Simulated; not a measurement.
# TlZn4: one candidate of a structure search

Computed with an electronic-structure code (DFT PBE, scalar-relativistic, plane waves, PAW, unless a step's input says otherwise).

### 1 Starting point

Symmetry: Pm-3m, No. 221, cubic system. The conventional cell has a = 4.395 Å, b = 4.395 Å, c = 4.395 Å, α = 90.00°, β = 90.00°, γ = 90.00°. Around Zn (site symmetry m-3m) lie 6 Zn at 2.20 Å. Zn (site symmetry 4/mmm) has 2 Zn at 2.20 Å as nearest neighbours. Tl (site symmetry m-3m) is surrounded by 12 Zn at 3.11 Å.

As a file:

```xyz
5
Lattice="4.3948 0.0000 0.0000 0.0000 4.3948 0.0000 0.0000 0.0000 4.3948" Properties=species:S:1:pos:R:3 pbc="T T T"
Zn    2.1974    2.1974    2.1974
Zn    0.0000    2.1974    2.1974
Zn    2.1974    0.0000    2.1974
Zn    2.1974    2.1974    0.0000
Tl    0.0000    0.0000    0.0000
```

Recipe of the guess: species swapped into a database cell of Mn4N (Pm-3m, No. 221), with Zn on the Mn sites and Tl on the N sites. The dimensions are guesses.

### 2 The guess as it stands, on a coarse mesh

input.yaml

```yaml
crystal:
  lattice:
    - [4.39475506, 0.0, 0.0]
    - [0.0, 4.39475506, 0.0]
    - [0.0, 0.0, 4.39475506]
  atoms:
    - { symbol: Zn, position: [0.5, 0.5, 0.5] }
    - { symbol: Zn, position: [0.0, 0.5, 0.5] }
    - { symbol: Zn, position: [0.5, 0.0, 0.5] }
    - { symbol: Zn, position: [0.5, 0.5, 0.0] }
    - { symbol: Tl, position: [0.0, 0.0, 0.0] }
basis:
  ecutwfc: 420
kpoints:
  mp_grid: { grid: [4, 4, 4] }
hamiltonian:
  xc: pbe
scf:
  occupations: { method: gaussian, width: 0.1 }
  lower_state_search: "off"
output:
  forces: true
  stress: true
  eigenvalues: true
```

Run with:

```bash
dft run input.yaml --threads 1 --pin off --max-ram 2048MiB --backend cpu --events-out ev --progress --plain --runs-dir out
```

What time and memory should one allow on 1 thread of Intel Xeon Platinum 8375C at 2.90GHz (Ice Lake), shared host?

About 2.2 s, with a peak of 0.41 GiB.
